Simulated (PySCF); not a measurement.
# CH6ClFOSi2: NMR shifts, electronic excitations and K edges in gas and solvents

Aim: compute the NMR shifts, electronic excitations and K edges of CH6ClFOSi2 (`F[Si@H](CCl)O[SiH3]`), and see what a dielectric continuum does where one was used.

Computed with PySCF 2.14.0, with density-fitted response routines of our own, on a single molecule, in the gas phase or a continuum. Atoms count from 0, in the outputs and in this text.

### 1 Starting geometry

12 atoms, charge 0, multiplicity 1; geometry from: GFN2-xTB.

Bonds of the start (Å): F0–Si1 1.61, Si1–C2 1.90, C2–Cl3 1.79, Si1–O4 1.60, O4–Si5 1.64, Si1–H6 1.45, C2–H7 1.09, C2–H8 1.09, Si5–H9 1.46, Si5–H10 1.46, Si5–H11 1.46.

### 2 Geometry optimisation at PBE0-D3(BJ)/def2-SVP

Job settings and geometry (Å):

```
{"job": {"xc": "PBE0", "basis": "def2-SVP", "d3": "d3bj", "grid": 1, "kind": "geom"}, "charge": 0, "multiplicity": 1}
F      0.964798     2.244438    -0.538720
Si     0.687731     0.947212     0.369818
C      1.876750    -0.390533    -0.277234
Cl     1.495838    -1.975524     0.450987
O     -0.832296     0.538464     0.105674
Si    -2.196945    -0.342357    -0.090963
H      0.879876     1.318540     1.753635
H      1.803858    -0.521635    -1.356330
H      2.914358    -0.180449    -0.028053
H     -1.837897    -1.557075    -0.817143
H     -2.682989    -0.622569     1.257288
H     -3.071883     0.540803    -0.854986
```

The log of the run:

```text
step   0  E = -1254.99724713  max force = 0.017062
step   1  E = -1255.00303816  max force = 0.003617
step   2  E = -1255.00329602  max force = 0.002031
step   3  E = -1255.00339486  max force = 0.002003
step   4  E = -1255.00360037  max force = 0.001978
step   5  E = -1255.00389477  max force = 0.004170
step   6  E = -1255.00408396  max force = 0.003127
step   7  E = -1255.00428859  max force = 0.000606
step   8  E = -1255.00430702  max force = 0.000583
step   9  E = -1255.00436237  max force = 0.002356
step  10  E = -1255.00439319  max force = 0.002074
step  11  E = -1255.00443642  max force = 0.000940
step  12  E = -1255.00445220  max force = 0.000331
step  13  E = -1255.00445505  max force = 0.000380
optimisation converged
```

Run time: 3 min. Hardware: 1 thread, shared host.

Along the way:

| step | energy from step 0 (eV) | largest force component (eV/Å) |
| --- | --- | --- |
| 0 | 0.0000 | 0.8774 |
| 1 | -0.1576 | 0.1860 |
| 2 | -0.1646 | 0.1044 |
| 3 | -0.1673 | 0.1030 |
| 4 | -0.1729 | 0.1017 |
| 5 | -0.1809 | 0.2144 |
| 6 | -0.1860 | 0.1608 |
| 7 | -0.1916 | 0.0312 |
| 8 | -0.1921 | 0.0300 |
| 9 | -0.1936 | 0.1212 |
| 10 | -0.1945 | 0.1066 |
| 11 | -0.1956 | 0.0483 |
| 12 | -0.1961 | 0.0170 |
| 13 | -0.1961 | 0.0195 |

Close pairs (by a distance rule), those that changed most:

| bond | before (Å) | after (Å) | change (Å) |
| --- | --- | --- | --- |
| Si1–O4 | 1.596 | 1.634 | +0.038 |
| Si1–H6 | 1.446 | 1.480 | +0.034 |
| Si5–H9 | 1.460 | 1.493 | +0.033 |
| O4–Si5 | 1.636 | 1.666 | +0.030 |
| Si5–H11 | 1.459 | 1.489 | +0.030 |
| Si5–H10 | 1.460 | 1.490 | +0.030 |
| Si1–C2 | 1.903 | 1.876 | -0.027 |
| F0–Si1 | 1.608 | 1.621 | +0.013 |

The end geometry stands in the next job.

| at the end point | value |
| --- | --- |
| point group (found at 0.08 Å tolerance) | C1 |
| rotational constants (GHz, main isotopes) | 1.702, 1.647, 0.901 |
| dipole moment (D) | 0.94 |

### 3 Shielding tensors: PBE0/pcSseg-1 in cyclohexane

Job settings and geometry (Å):

```
{"job": {"kind": "nmr", "xc": "PBE0", "basis": "pcSseg-1", "solvent": "cyclohexane", "pop": true}, "charge": 0, "multiplicity": 1}
F      1.268880     2.249925    -0.627399
Si     0.751933     1.058297     0.341732
C      1.705596    -0.487751    -0.127857
Cl     1.056430    -1.835593     0.863546
O     -0.841952     0.819190     0.072985
Si    -2.043060    -0.297431    -0.221910
H      0.995553     1.475594     1.740227
H      1.566138    -0.747159    -1.187961
H      2.784390    -0.406238     0.067845
H     -1.607052    -1.251562    -1.283899
H     -2.366073    -1.044154     1.026236
H     -3.245200     0.447775    -0.687981
```

Method: GIAO PBE0/pcSseg-1 NMR shielding, non-relativistic, IEF-PCM cyclohexane.

The log of the run:

```text
coarse grid: 11856 points
cycle   1  E = -1255.2576260719  dE =  4.040e-01  |g| = 8.680e-01  |ddm| = 3.142e+00
cycle   2  E = -1255.0573492079  dE =  2.003e-01  |g| = 1.377e+00  |ddm| = 1.495e+00
cycle   3  E = -1255.3831266282  dE = -3.258e-01  |g| = 9.774e-02  |ddm| = 1.007e+00
cycle   4  E = -1255.3846920837  dE = -1.565e-03  |g| = 5.181e-02  |ddm| = 1.122e-01
cycle   5  E = -1255.3850857793  dE = -3.937e-04  |g| = 1.312e-02  |ddm| = 3.555e-02
cycle   6  E = -1255.3851130525  dE = -2.727e-05  |g| = 1.959e-03  |ddm| = 1.120e-02
cycle   7  E = -1255.3851136846  dE = -6.322e-07  |g| = 6.511e-04  |ddm| = 2.004e-03
final grid: 101856 points
cycle   8  E = -1255.4337007813  dE = -1.666e-05  |g| = 8.439e-03  |ddm| = 1.380e-02
cycle   9  E = -1255.4336838142  dE =  1.697e-05  |g| = 1.253e-02  |ddm| = 1.284e-02
cycle  10  E = -1255.4337136152  dE = -2.980e-05  |g| = 1.042e-03  |ddm| = 8.163e-03
cycle  11  E = -1255.4337137823  dE = -1.671e-07  |g| = 2.691e-04  |ddm| = 8.956e-04
cycle  12  E = -1255.4337137987  dE = -1.640e-08  |g| = 6.108e-05  |ddm| = 2.302e-04
cycle  13  E = -1255.4337137995  dE = -7.765e-10  |g| = 1.568e-05  |ddm| = 6.579e-05
converged SCF energy = -1255.4337137995

GIAO shielding tensors (ppm)
atom      isotropic    diamagn.    paramagn.     s11        s22        s33       span
  0 F      327.631     468.629    -140.998    262.563    338.534    381.796    119.233
  1 Si     379.487     877.492    -498.005    361.789    385.748    390.925     29.136
  2 C      152.864     256.467    -103.603    133.615    139.472    185.506     51.891
  3 Cl     961.859    1148.460    -186.600    858.536    937.595   1089.446    230.910
  4 O      296.144     399.615    -103.471    262.960    286.512    338.960     76.000
  5 Si     387.705     877.708    -490.003    346.338    358.620    458.158    111.820
  6 H       26.483      28.099      -1.616     23.312     23.764     32.372      9.060
  7 H       28.238      31.186      -2.948     23.744     26.445     34.527     10.783
  8 H       28.366      28.708      -0.342     22.340     26.972     35.787     13.447
  9 H       26.189      29.284      -3.095     22.656     25.391     30.520      7.863
 10 H       26.191      28.404      -2.214     22.895     24.967     30.710      7.816
 11 H       26.292      27.531      -1.240     22.807     24.430     31.638      8.832
```

It took 34 s on 1 thread, shared host.

Shifts follow as δ = σ(reference) − σ, with reference shieldings (ppm) from runs at the same level and on the same kind of geometry: ¹H TMS 31.26, ¹³C TMS 184.8, ²⁹Si TMS 351.9, ¹⁹F CFCl3 178.6, ¹⁷O H2O 338.3. The references are single molecules in the same continuum, so shifts against H2O, NH3, PH3, H3PO4 or CFCl3 are not on the usual liquid scales and can be off by tens of ppm. Atoms listed in one row are averaged.

| atoms | environment | σ (ppm) | δ (ppm) |
| --- | --- | --- | --- |
| C2 | sp3 CH2 bonded to Cl and Si | 152.9 | 32.0 |
| H9, H10, H11 | hydrogen on a silicon bonded to O | 26.22 | 5.03 |
| H6 | hydrogen on a silicon bonded to C, F, O | 26.48 | 4.77 |
| H7 | hydrogen on an sp3 CH2 bonded to Cl and Si | 28.24 | 3.02 |
| H8 | hydrogen on an sp3 CH2 bonded to Cl and Si | 28.37 | 2.89 |
| F0 | fluorine bonded to Si | 327.6 | -149.1 |
| Si1 | silicon bonded to C, F, O, H | 379.5 | -27.5 |
| Si5 | silicon bonded to O, 3 H | 387.7 | -35.8 |
| Cl3 | chlorine bonded to C | 962 | – |
| O4 | oxygen bonded to 2 Si | 296.1 | 42.1 |

The run also stored atomic charges by several schemes (e):

| atoms | Mulliken | IAO | Hirshfeld | ESP fit |
| --- | --- | --- | --- | --- |
| F0 | -0.43 | -0.53 | -0.21 | -0.33 |
| Si1 | 1.20 | 1.41 | 0.49 | 0.92 |
| C2 | -0.53 | -0.58 | -0.13 | -0.62 |
| Cl3 | -0.17 | -0.09 | -0.04 | -0.11 |
| O4 | -0.76 | -0.87 | -0.31 | -0.49 |
| Si5 | 0.72 | 0.85 | 0.38 | 0.56 |

Mayer bond orders: F0–Si1 0.93, Si1–C2 0.85, C2–Cl3 0.94, Si1–O4 0.97, O4–Si5 0.86.

### 4 Shielding tensors: PBE0/pcSseg-1 in dichloromethane

Settings changed since step 3:

```diff
@@ -1,2 +1,2 @@
-{"job": {"kind": "nmr", "xc": "PBE0", "basis": "pcSseg-1", "solvent": "cyclohexane", "pop": true}, "charge": 0, "multiplicity": 1}
+{"job": {"kind": "nmr", "xc": "PBE0", "basis": "pcSseg-1", "solvent": "dichloromethane", "pop": false}, "charge": 0, "multiplicity": 1}
 F      1.268880     2.249925    -0.627399
```

Level: GIAO PBE0/pcSseg-1 NMR shielding, non-relativistic, IEF-PCM dichloromethane.

The log of the run:

```text
coarse grid: 11856 points
cycle   1  E = -1255.2622412580  dE =  3.995e-01  |g| = 8.644e-01  |ddm| = 3.141e+00
cycle   2  E = -1255.0719734246  dE =  1.903e-01  |g| = 1.355e+00  |ddm| = 1.454e+00
cycle   3  E = -1255.3859058599  dE = -3.139e-01  |g| = 9.627e-02  |ddm| = 9.730e-01
cycle   4  E = -1255.3873854647  dE = -1.480e-03  |g| = 5.082e-02  |ddm| = 1.064e-01
cycle   5  E = -1255.3877599237  dE = -3.745e-04  |g| = 1.224e-02  |ddm| = 3.386e-02
cycle   6  E = -1255.3877831871  dE = -2.326e-05  |g| = 1.845e-03  |ddm| = 1.045e-02
cycle   7  E = -1255.3877837431  dE = -5.560e-07  |g| = 6.576e-04  |ddm| = 1.896e-03
final grid: 101856 points
cycle   8  E = -1255.4363646629  dE = -1.675e-05  |g| = 8.426e-03  |ddm| = 1.377e-02
cycle   9  E = -1255.4363483081  dE =  1.635e-05  |g| = 1.242e-02  |ddm| = 1.271e-02
cycle  10  E = -1255.4363774736  dE = -2.917e-05  |g| = 1.031e-03  |ddm| = 7.992e-03
cycle  11  E = -1255.4363776350  dE = -1.614e-07  |g| = 2.715e-04  |ddm| = 8.664e-04
cycle  12  E = -1255.4363776517  dE = -1.678e-08  |g| = 5.761e-05  |ddm| = 2.262e-04
cycle  13  E = -1255.4363776524  dE = -6.664e-10  |g| = 1.556e-05  |ddm| = 6.139e-05
converged SCF energy = -1255.4363776524

GIAO shielding tensors (ppm)
atom      isotropic    diamagn.    paramagn.     s11        s22        s33       span
  0 F      330.333     468.978    -138.646    265.713    341.284    384.000    118.287
  1 Si     378.328     877.526    -499.198    358.740    384.325    391.920     33.180
  2 C      152.494     256.550    -104.056    132.703    138.756    186.022     53.320
  3 Cl     968.045    1148.597    -180.552    867.150    945.257   1091.728    224.578
  4 O      295.998     399.788    -103.790    262.966    286.128    338.900     75.934
  5 Si     387.444     877.696    -490.252    346.582    357.861    457.888    111.306
  6 H       26.456      28.062      -1.605     23.279     23.741     32.349      9.070
  7 H       28.048      30.969      -2.921     23.518     26.234     34.391     10.873
  8 H       28.159      28.482      -0.323     22.105     26.724     35.647     13.541
  9 H       26.169      29.250      -3.080     22.644     25.372     30.492      7.848
 10 H       26.209      28.430      -2.221     22.918     24.980     30.728      7.810
 11 H       26.297      27.538      -1.242     22.800     24.439     31.651      8.851
```

Run time: 32 s. Hardware: 1 thread, shared host.

In short: δ C2 32.8, F0 -150.2, Si1 -26.5, Si5 -35.6, H9 5.02, H6 4.79 ppm (means over like atoms).

### 5 Excited states and response: CAM-B3LYP/def2-SVPD

Settings changed since step 4:

```diff
@@ -1,2 +1,2 @@
-{"job": {"kind": "nmr", "xc": "PBE0", "basis": "pcSseg-1", "solvent": "dichloromethane", "pop": false}, "charge": 0, "multiplicity": 1}
+{"job": {"kind": "uv", "xc": "CAM-B3LYP", "basis": "def2-SVPD", "dynamic": true, "nstates": 6, "ntriplets": 0}, "charge": 0, "multiplicity": 1}
 F      1.268880     2.249925    -0.627399
```

Level: TDDFT CAM-B3LYP/def2-SVPD, vertical, gas phase, core orbitals frozen in the response.

The log of the run:

```text
coarse grid: 11856 points
cycle   1  E = -1255.3067161671  dE =  3.885e-01  |g| = 8.511e-01  |ddm| = 4.597e+00
cycle   2  E = -1255.1984702433  dE =  1.082e-01  |g| = 1.178e+00  |ddm| = 2.169e+00
cycle   3  E = -1255.4448913296  dE = -2.464e-01  |g| = 6.248e-02  |ddm| = 9.871e-01
cycle   4  E = -1255.4456294962  dE = -7.382e-04  |g| = 3.632e-02  |ddm| = 1.449e-01
cycle   5  E = -1255.4458602923  dE = -2.308e-04  |g| = 1.171e-02  |ddm| = 4.848e-02
cycle   6  E = -1255.4458843463  dE = -2.405e-05  |g| = 1.598e-03  |ddm| = 1.749e-02
cycle   7  E = -1255.4458849610  dE = -6.146e-07  |g| = 4.483e-04  |ddm| = 3.404e-03
final grid: 101856 points
cycle   8  E = -1255.6016131246  dE = -1.155e-05  |g| = 1.974e-03  |ddm| = 3.053e-02
cycle   9  E = -1255.6016129548  dE =  1.699e-07  |g| = 2.255e-03  |ddm| = 5.119e-03
cycle  10  E = -1255.6016139831  dE = -1.028e-06  |g| = 1.891e-04  |ddm| = 2.184e-03
cycle  11  E = -1255.6016139889  dE = -5.867e-09  |g| = 9.932e-05  |ddm| = 3.398e-04
cycle  12  E = -1255.6016139909  dE = -2.010e-09  |g| = 2.663e-05  |ddm| = 1.341e-04
cycle  13  E = -1255.6016139911  dE = -1.810e-10  |g| = 5.975e-06  |ddm| = 3.894e-05
converged SCF energy = -1255.6016139911

Static polarisability (au): isotropic 77.974, principal 70.249 80.896 82.778

Singlet excitations
state   eV       nm        f      main configurations
  1   6.8029    182.3   0.01141   H->L 0.72, H->L+1 0.10
  2   7.2075    172.0   0.00454   H-1->L 0.69, H-1->L+1 0.10
  3   7.6873    161.3   0.00569   H->L+1 0.57, H-3->L+1 0.10
  4   7.8634    157.7   0.00054   H-2->L+1 0.55, H-2->L 0.12
  5   7.9571    155.8   0.00720   H->L+2 0.37, H->L+3 0.20, H-3->L+1 0.17
  6   8.2914    149.5   0.01282   H-1->L+1 0.43, H-1->L+2 0.20, H-1->L+3 0.15
```

It took 67 s on 1 thread, shared host.

Frontier orbitals and where they lie:

| orbital | eV | atoms |
| --- | --- | --- |
| HOMO−3 | -10.85 | O4 24 %, Si5 22 %, Cl3 19 % |
| HOMO−2 | -10.60 | O4 27 %, Si5 26 %, H10 22 % |
| HOMO−1 | -10.38 | Cl3 71 %, C2 12 % |
| HOMO | -9.87 | Cl3 46 %, C2 20 %, Si1 10 % |
| LUMO | 0.65 | Cl3 36 %, Si1 15 %, C2 15 % |
| LUMO+1 | 0.90 | Si5 27 %, Cl3 13 %, Si1 11 % |
| LUMO+2 | 1.15 | Si5 30 %, Cl3 10 %, H9 9 % |

With each of the 6 states as a Gaussian band of 0.4 eV half-width at 1/e, the curve within the window shown has maxima at 180 nm (ε 540), 152 nm (ε 760) L/(mol cm). Beyond the last state computed it falls off for lack of states. The curve at chosen wavelengths:

```json
{"nm": "144", "ε (L/mol/cm)": "322"}
{"nm": "146", "ε (L/mol/cm)": "483"}
{"nm": "148", "ε (L/mol/cm)": "628"}
{"nm": "151", "ε (L/mol/cm)": "752"}
{"nm": "153", "ε (L/mol/cm)": "765"}
{"nm": "155", "ε (L/mol/cm)": "734"}
{"nm": "157", "ε (L/mol/cm)": "678"}
{"nm": "159", "ε (L/mol/cm)": "607"}
{"nm": "162", "ε (L/mol/cm)": "497"}
{"nm": "164", "ε (L/mol/cm)": "437"}
{"nm": "166", "ε (L/mol/cm)": "397"}
{"nm": "168", "ε (L/mol/cm)": "382"}
{"nm": "170", "ε (L/mol/cm)": "391"}
{"nm": "173", "ε (L/mol/cm)": "440"}
{"nm": "175", "ε (L/mol/cm)": "482"}
{"nm": "177", "ε (L/mol/cm)": "519"}
{"nm": "179", "ε (L/mol/cm)": "541"}
{"nm": "181", "ε (L/mol/cm)": "539"}
{"nm": "184", "ε (L/mol/cm)": "490"}
{"nm": "186", "ε (L/mol/cm)": "430"}
{"nm": "188", "ε (L/mol/cm)": "359"}
{"nm": "190", "ε (L/mol/cm)": "284"}
{"nm": "192", "ε (L/mol/cm)": "214"}
{"nm": "195", "ε (L/mol/cm)": "129"}
{"nm": "197", "ε (L/mol/cm)": "87"}
{"nm": "199", "ε (L/mol/cm)": "56"}
```

Further results of this job:

| property | computed |
| --- | --- |
| dipole moment (D) | 0.84 |
| polarisability (Å³) | 11.55 |
| HOMO–LUMO gap (eV) | 10.53 |
| −ε(HOMO) (eV) | 9.87 |
| C6 with itself (au) | 2467 |

[end of part 1 of 2]
